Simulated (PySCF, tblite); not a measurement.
# C₅H₇O₂Se radical: geometry, infrared bands and EPR parameters

What infrared bands and EPR parameters should C₅H₇O₂Se radical (`C=C([CH][Se]C)OC=O`) show?

Programs: tblite 0.8.0 and PySCF 2.14.0, with density-fitted response routines of our own. Each step states its level of theory. These are calculated values for one molecule in the gas phase, unless marked as measured. Atoms are numbered from 0 throughout.

### 1 The starting structure

15 atoms, charge 0, multiplicity 2; geometry from: force field or distance geometry start.

Bonds of the start (Å): C0–C1 1.32, C1–C2 1.52, C2–Se3 1.93, Se3–C4 1.95, C1–O5 1.41, O5–C6 1.40, C6–O7 1.26, C0–H8 1.09, C0–H9 1.07, C2–H10 1.11, C4–H11 1.10, C4–H12 1.11, C4–H13 1.11, C6–H14 1.08.

### 2 Relaxing the molecule with GFN2-xTB

The job: settings as JSON, then the geometry in Å.

```
{"job": {"kind": "relax", "xc": "GFN2-xTB", "basis": "xTB"}, "charge": 0, "multiplicity": 2}
C     -1.140200     2.099500    -0.675700
C     -1.050800     0.801700    -0.438900
C      0.312200     0.135800    -0.464500
Se     1.245600     0.437200     1.203300
C      2.597300    -0.888200     0.744900
O     -2.218700     0.084300    -0.115400
C     -2.295700    -1.286800     0.142800
O     -1.283000    -2.038800     0.088300
H     -2.109500     2.587000    -0.638500
H     -0.279400     2.696900    -0.906000
H      0.905700     0.503000    -1.326700
H      3.327800    -0.975300     1.567200
H      3.120800    -0.566600    -0.175300
H      2.123100    -1.874200     0.568100
H     -3.259700    -1.707500     0.404600
```

Run with:

```console
$ OMP_NUM_THREADS=1 python probes_run.py task.json out
```

One launch serves the whole session: the jobs run in the order shown.

What it wrote:

```text
step      E/eV     max force
  0    -692.49349    5.241
  1    -692.71666    5.474
  2    -692.92221    1.183
  3    -692.97819    0.934
  4    -693.05877    0.720
  5    -693.08615    0.655
  6    -693.12895    0.372
  7    -693.14003    0.308
  8    -693.15591    0.286
  9    -693.16646    0.321
 10    -693.18469    0.381
 11    -693.20581    0.496
 12    -693.23264    0.461
 13    -693.25868    0.363
 14    -693.27668    0.285
 15    -693.28628    0.269
 16    -693.29401    0.245
 17    -693.30159    0.251
 18    -693.30988    0.271
 19    -693.32080    0.304
 20    -693.33559    0.351
 21    -693.35343    0.368
 22    -693.37264    0.359
 23    -693.39418    0.384
 24    -693.42051    0.393
 25    -693.44396    0.690
 26    -693.44070    1.132
 27    -693.49644    0.504
 28    -693.52681    0.498
 29    -693.58599    0.845
 30    -693.60836    0.493
 31    -693.65509    0.525
 32    -693.67248    0.589
 33    -693.68197    0.301
 34    -693.68967    0.227
 35    -693.70726    0.424
 36    -693.71811    0.314
 37    -693.72802    0.297
 38    -693.73308    0.191
 39    -693.73813    0.237
 40    -693.74347    0.224
 41    -693.74874    0.168
 42    -693.75261    0.151
 43    -693.75547    0.108
 44    -693.75748    0.131
 45    -693.75943    0.144
 46    -693.76180    0.148
 47    -693.76457    0.131
 48    -693.76718    0.128
 49    -693.76942    0.105
 50    -693.77155    0.136
 51    -693.77389    0.141
 52    -693.77612    0.117
 53    -693.77778    0.099
 54    -693.77887    0.094
 55    -693.77980    0.094
 56    -693.78088    0.090
 57    -693.78239    0.095
 58    -693.78371    0.104
 59    -693.78495    0.090
 60    -693.78611    0.081
 61    -693.78719    0.080
 62    -693.78795    0.063
 63    -693.78847    0.059
 64    -693.78895    0.076
 65    -693.78968    0.092
 66    -693.79088    0.113
 67    -693.79246    0.101
 68    -693.79379    0.075
 69    -693.79465    0.079
 70    -693.79523    0.053
 71    -693.79581    0.075
 72    -693.79645    0.061
 73    -693.79739    0.091
 74    -693.79856    0.123
 75    -693.80055    0.164
 76    -693.80316    0.218
 77    -693.80637    0.222
 78    -693.80883    0.357
 79    -693.81548    0.210
 80    -693.82032    0.164
 81    -693.82743    0.357
 82    -693.82911    0.173
 83    -693.83206    0.122
 84    -693.83402    0.182
 85    -693.83573    0.149
 86    -693.83855    0.138
 87    -693.84108    0.169
 88    -693.84359    0.100
 89    -693.84486    0.188
 90    -693.84739    0.249
 91    -693.85014    0.162
 92    -693.85420    0.266
 93    -693.85745    0.188
 94    -693.86234    0.217
 95    -693.86724    0.269
 96    -693.87162    0.142
 97    -693.87564    0.142
 98    -693.87823    0.278
 99    -693.85822    0.789
100    -693.88234    0.178
101    -693.88436    0.139
102    -693.88442    0.339
103    -693.88996    0.083
104    -693.89145    0.073
105    -693.89391    0.125
106    -693.89526    0.074
107    -693.89643    0.127
108    -693.89797    0.139
109    -693.89916    0.144
110    -693.90024    0.160
111    -693.90144    0.134
112    -693.90289    0.099
113    -693.90462    0.118
114    -693.90660    0.121
115    -693.90817    0.113
116    -693.90930    0.090
117    -693.91020    0.068
118    -693.91100    0.052
119    -693.91155    0.053
120    -693.91196    0.053
121    -693.91239    0.052
122    -693.91287    0.063
123    -693.91341    0.060
124    -693.91396    0.056
125    -693.91448    0.059
126    -693.91503    0.058
127    -693.91572    0.074
128    -693.91649    0.071
129    -693.91721    0.058
130    -693.91772    0.050
131    -693.91810    0.062
132    -693.91840    0.039
133    -693.91871    0.042
134    -693.91890    0.038
135    -693.91908    0.029
136    -693.91926    0.032
137    -693.91944    0.034
138    -693.91957    0.031
139    -693.91967    0.022
140    -693.91973    0.021
141    -693.91979    0.026
142    -693.91985    0.027
143    -693.91994    0.027
144    -693.92003    0.033
145    -693.92010    0.027
146    -693.92014    0.017
147    -693.92016    0.011
148    -693.92017    0.010
```

Relaxation path: (not every step is listed)

| step | energy from step 0 (eV) | largest force (eV/Å) |
| --- | --- | --- |
| 0 | 0.0000 | 5.2413 |
| 1 | -0.2232 | 5.4743 |
| 2 | -0.4287 | 1.1827 |
| 3 | -0.4847 | 0.9341 |
| 4 | -0.5653 | 0.7200 |
| 5 | -0.5927 | 0.6547 |
| 6 | -0.6355 | 0.3722 |
| 7 | -0.6465 | 0.3083 |
| 8 | -0.6624 | 0.2860 |
| 21 | -0.8599 | 0.3685 |
| 34 | -1.1962 | 0.2266 |
| 47 | -1.2711 | 0.1309 |
| 60 | -1.2926 | 0.0806 |
| 73 | -1.3039 | 0.0909 |
| 86 | -1.3451 | 0.1383 |
| 99 | -1.3647 | 0.7889 |
| 112 | -1.4094 | 0.0990 |
| 125 | -1.4210 | 0.0591 |
| 138 | -1.4261 | 0.0312 |
| 143 | -1.4265 | 0.0271 |
| 144 | -1.4265 | 0.0334 |
| 145 | -1.4266 | 0.0269 |
| 146 | -1.4266 | 0.0175 |
| 147 | -1.4267 | 0.0107 |
| 148 | -1.4267 | 0.0099 |

Distances of close pairs at the start and the end, largest changes first:

| bond | before (Å) | after (Å) | change (Å) |
| --- | --- | --- | --- |
| C1–C2 | 1.517 | 1.397 | -0.121 |
| C2–Se3 | 1.935 | 1.846 | -0.088 |
| O5–C6 | 1.397 | 1.311 | -0.086 |
| C6–O7 | 1.263 | 1.201 | -0.062 |
| C0–C1 | 1.322 | 1.362 | +0.040 |
| C2–H10 | 1.109 | 1.080 | -0.030 |
| C4–H13 | 1.108 | 1.088 | -0.021 |
| C6–H14 | 1.084 | 1.104 | +0.021 |

The end geometry stands in the next job.

### 3 Infrared spectrum with GFN2-xTB

The job: settings as JSON, then the geometry in Å.

```
{"job": {"kind": "ir", "xc": "GFN2-xTB", "basis": "xTB"}, "charge": 0, "multiplicity": 2}
C     -1.220500     1.920627    -1.118477
C     -0.956146     0.809497    -0.376284
C      0.313715     0.240717    -0.255304
Se     0.788545    -1.272192     0.690790
C      2.715056    -0.922394     0.709749
O     -2.061848     0.315020     0.341737
C     -2.312049    -0.968647     0.439104
O     -1.686216    -1.883394    -0.022718
H     -2.211101     2.331037    -1.149308
H     -0.444928     2.408699    -1.674811
H      1.118908     0.735365    -0.777288
H      3.195032    -1.731541     1.252739
H      2.911159     0.022281     1.208823
H      3.087108    -0.895334    -0.311868
H     -3.241150    -1.101753     1.021203
```

What it wrote:

```text
mode    cm-1     km/mol
  1      68.9      3.51
  2      74.4      1.70
  3     124.6      0.33
  4     146.3      0.30
  5     148.6      0.65
  6     189.5      6.71
  7     232.9      3.64
  8     287.0     27.86
  9     334.0      4.71
 10     472.2      6.01
 11     537.8      0.01
 12     564.0     44.23
 13     574.2     27.23
 14     601.6      3.73
 15     684.3      7.77
 16     734.4     41.19
 17     796.1      4.52
 18     849.6     46.22
 19     856.2     12.08
 20     863.3      8.33
 21     928.3      5.31
 22     975.9     14.26
 23    1179.6    171.59
 24    1186.1     18.43
 25    1289.7      2.16
 26    1296.7     40.09
 27    1358.0     11.39
 28    1388.0     19.39
 29    1435.8      4.84
 30    1440.7      4.78
 31    1494.4      2.73
 32    1742.3    348.95
 33    2818.5     89.70
 34    3008.4      6.89
 35    3025.0     10.90
 36    3039.0      7.92
 37    3061.5      9.54
 38    3144.3      1.68
 39    3187.0     14.95
```

Which atoms move in the most intense modes:

| cm⁻¹ | km/mol | atoms |
| --- | --- | --- |
| 287 | 27.9 | H14 25 %, C6 22 %, O7 14 %, O5 13 % |
| 564 | 44.2 | C4 68 %, Se3 14 % |
| 734 | 41.2 | H8 41 %, H9 35 %, C0 23 % |
| 850 | 46.2 | O5 44 %, H9 10 % |
| 1180 | 171.6 | O5 52 %, C6 37 % |
| 1297 | 40.1 | C1 39 %, H9 23 %, C2 17 % |
| 1742 | 348.9 | C6 61 %, O7 37 % |
| 2818 | 89.7 | H14 94 % |

### 4 g tensor and hyperfine couplings: B3LYP/def2-TZVP-core+pcH-1

Settings changed since step 3:

```diff
@@ -1,2 +1,2 @@
-{"job": {"kind": "ir", "xc": "GFN2-xTB", "basis": "xTB"}, "charge": 0, "multiplicity": 2}
+{"job": {"kind": "epr", "basis": "pcH-1"}, "charge": 0, "multiplicity": 2}
 C     -1.220500     1.920627    -1.118477
```

With the program's defaults for keys left out, this is: UKS B3LYP, def2-TZVP-core on Se, pcH-1 on C H O, non-relativistic, mean-field spin-orbit, GIAO.

What it wrote:

```text
UKS, coarse grid
  cycle   1  E = -2746.54175298  |g| = 1.61e+00
  cycle   2  E = -2746.07354564  |g| = 1.44e+00
  cycle   3  E = -2746.51706915  |g| = 8.28e-01
  cycle   4  E = -2746.73756341  |g| = 2.43e-01
  cycle   5  E = -2746.75214113  |g| = 9.14e-02
  cycle   6  E = -2746.75536620  |g| = 1.88e-02
  cycle   7  E = -2746.75551706  |g| = 7.31e-03
  cycle   8  E = -2746.75555147  |g| = 3.23e-03
  cycle   9  E = -2746.75556000  |g| = 1.67e-03
  cycle  10  E = -2746.75556346  |g| = 1.14e-03
  cycle  11  E = -2746.75556404  |g| = 2.73e-04
UKS, final grid
  cycle   1  E = -2746.75560508  |g| = 1.49e-04
  cycle   2  E = -2746.75560508  |g| = 1.72e-04
  cycle   3  E = -2746.75560510  |g| = 4.11e-05
  cycle   4  E = -2746.75560510  |g| = 2.33e-05
E = -2746.75560510 Eh   <S^2> = 0.7723 (exact 0.7500)
g shifts (ppm)      1          2          3
  rmc          -161       -161       -161
  gc            -10         43         33
  oz_so       -1058       5200      18649
  total       -1228       5082      18523
hyperfine (MHz)  atom isotope    a_iso     a_fc   dipolar eigenvalues
    0   13C      46.41      46.68    -45.02    -43.43     88.45
    1   13C     -47.92     -47.94    -26.91     11.48     15.42
    2   13C      58.75      57.06    -47.33    -45.24     92.57
    3  77Se      -1.01      10.79    -99.50    -75.10    174.60
    4   13C       2.09       2.04     -0.78     -0.51      1.29
    5   17O       3.57       3.58     -2.02     -0.85      2.88
    6   13C      -3.95      -3.95     -1.24      0.20      1.04
    7   17O       1.07       1.08     -1.63     -0.03      1.66
    8    1H     -36.39     -36.35    -22.01     -0.15     22.16
    9    1H     -34.42     -34.38    -18.72     -1.35     20.07
   10    1H     -33.39     -33.78    -18.69     -2.61     21.30
   11    1H      -0.43      -0.45     -1.36     -1.09      2.45
   12    1H       7.94       7.92     -1.93     -1.16      3.09
   13    1H       7.94       7.93     -1.85     -1.18      3.03
   14    1H       0.82       0.81     -0.73     -0.28      1.01
```

Wall time 4.5 min (1 thread of Arm Neoverse V1, shared host); peak memory 1.4 GiB.

Principal g values 2.00109, 2.00740, 2.02084; g(iso) = 2.00978, against 2.00232 for a free electron.

Hyperfine couplings; where a row names several nuclei, a(iso) is their mean (it holds for fast rotation or exchange) and the dipolar term the largest among them:

| nuclei | isotope | a(iso) (MHz) | a(iso) (G, at g = 2.0023) | largest dipolar term (MHz) |
| --- | --- | --- | --- | --- |
| C2 | 13C | 58.8 | 21.0 | 92.6 |
| C1 | 13C | -47.9 | -17.1 | -26.9 |
| C0 | 13C | 46.4 | 16.6 | 88.4 |
| H8 | 1H | -36.4 | -13.0 | 22.2 |
| H9 | 1H | -34.4 | -12.3 | 20.1 |
| H10 | 1H | -33.4 | -11.9 | 21.3 |
| H11, H12, H13 | 1H | 5.1 | 1.8 | 3.1 |
| C6 | 13C | -3.9 | -1.4 | -1.2 |
| O5 | 17O | 3.6 | 1.3 | 2.9 |
| C4 | 13C | 2.1 | 0.7 | 1.3 |
| O7 | 17O | 1.1 | 0.4 | 1.7 |
| Se3 | 77Se | -1.0 | -0.4 | 174.6 |
| H14 | 1H | 0.8 | 0.3 | 1.0 |

Mulliken spin populations:

C0 0.59; C1 -0.21; C2 0.55; Se3 0.15; C4 0.00; O5 0.00; C6 0.00; O7 0.00; H8 -0.03; H9 -0.02; H10 -0.02; H11 0.00; H12 0.01; H13 0.00; H14 0.00

In first order the couplings over 0.8 MHz of 1H give 64 distinct lines over 43.0 G, if the averaged nuclei exchange fast; the same motion can average rows kept apart here too.

Orbitals, density, ELF and potential are computed afterwards from the orbital file.

ELF in a plane through or near 10 of the atoms.

Ten even steps from '0' (0.00) to '9' (1.00):
```
0000000000000000000000000000
0000000000000000000000000000
0000000000000000000000000000
0000000000000004984000000000
0000000000000008998100000000
0000000000056106997578400000
0000000000199701752899810000
0000001210199931731999910000
0000025751048357386356200000
0000135345236348142000000000
0002687438438755576640000000
0007999776371410278740000000
0006999324362401446310000000
0000563015777215682872000000
0000000004785025649997000000
0000000001330013126996000000
0000000000000001001560000000
0000000000000000000000000000
0000000000000000000000000000
0000000000000000000000000000
```
The map spans 12.7 Å across and 10.3 Å up, centred on the molecule. Atoms in the plane (x, y in Å): C0 (1.9, 1.6), C1 (1.2, 0.5), C2 (-0.2, 0.4), Se3 (-1.3, -1.1), C4 (-3.0, -0.1), C6 (1.8, -1.8), H8 (3.0, 1.6), H9 (1.5, 2.6), H10 (-0.7, 1.4), H11 (-3.8, -0.8).

On the surface of density 0.002 e/bohr³ the electrostatic potential runs from -1.58 V near O7 to 1.15 V near H10.

The spin density lies nearest to C0, C2 about 30 % each; Se3 15 %; C1 9 % (beta excess).

### 5 Summary of results

| quantity | value |
| --- | --- |
| strongest single infrared mode (GFN2-xTB) | 1742 cm⁻¹, 349 km/mol |
| zero-point energy (GFN2-xTB) | 66.0 kcal/mol |
| g(iso) (B3LYP) | 2.00978 |
| ⟨S²⟩ | 0.772 (exact 0.75) |
| largest a(iso) (averaged by class) | 13C on C2, 58.8 MHz |
| potential on the surface of density 0.002 e/bohr³, 1st and 99th percentile | -1.58 V and 1.15 V |

What this shows: The optimisation took 148 steps and gained 1.427 eV; among the close pairs (by a distance rule), C1–C2 changed most, from 1.517 to 1.397 Å. No mode is imaginary among the 39: a minimum at this level. The strongest single mode, at 1742 cm⁻¹, moves mainly C6 and O7. GFN2-xTB is a fitted tight-binding method: band positions and strengths are rough. Its intensities can rank the bands wrongly. The largest spin populations lie on C0 (0.59 e), C2 (0.55 e). The isotropic g lies 7.5 ppt above the free-electron value. The hyperfine terms hold no scalar relativity, which the heavier nuclei need. These values are for one conformer; the search (at its own cheap level) found 2 more, at 0.52, 2.49 kcal/mol, and measured spectra average over such forms.
